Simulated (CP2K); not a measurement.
The system is GdO.

```
CELL_PARAMETERS angstrom
3.81838 0.00000 0.00000
1.90919 3.30681 0.00000
1.90919 1.10227 3.11769
ATOMIC_POSITIONS crystal
Gd 0.00000 0.00000 0.00000
O 0.25000 0.25000 0.25000
```

The cell comes from a database or a generator and needn't be the stable form of this composition.

Base run:

* Program: CP2K 2026.2
* Functional: PBEsol
* Potentials or basis: GTH_POTENTIALS Gd GTH-PBE-q18; POTENTIAL_UZH O GTH-PBE-q6; DZVP-MOLOPT-SR-GTH, DZVP-MOLOPT-PBE-GTH basis
* Density cutoff: 11565 eV
* k mesh: 9 × 9 × 9
* Occupations: fermi-dirac, width 0.05 eV
* Spin: collinear spin, ferromagnetic start
* Starting moments: [7.0, 0.0] μB

Its results: pressure -3.1 GPa; site moments Gd +7.94; O +0.01 μB.

Q: The run is repeated on the same cell with these changes: functional from PBEsol to LDA. What comes out?

A: Pressure -5.3 GPa; site moments Gd +7.88; O +0.01 μB.

LDA binds more tightly than PBEsol, so the same cell stands under less pressure.

Caveats: the potentials were made for another functional, which shifts forces and pressure; the basis of atomic orbitals isn't converged, which shifts pressures, moduli and gaps; a cell with one magnetic atom can't hold antiferromagnetic order, which such compounds often take.

Wall times with 2 atoms in the input: PBEsol single point, 3.7 min; LDA single point, 4.6 min. They ran on 4 threads of Intel Xeon 6975P-C (Granite Rapids). Launch command: `OMP_NUM_THREADS=4 cp2k.psmp -i gdo_scf.inp -o gdo_scf.out`. The times give a sense of scale, and aren't a controlled comparison. The hosts were shared with other jobs.
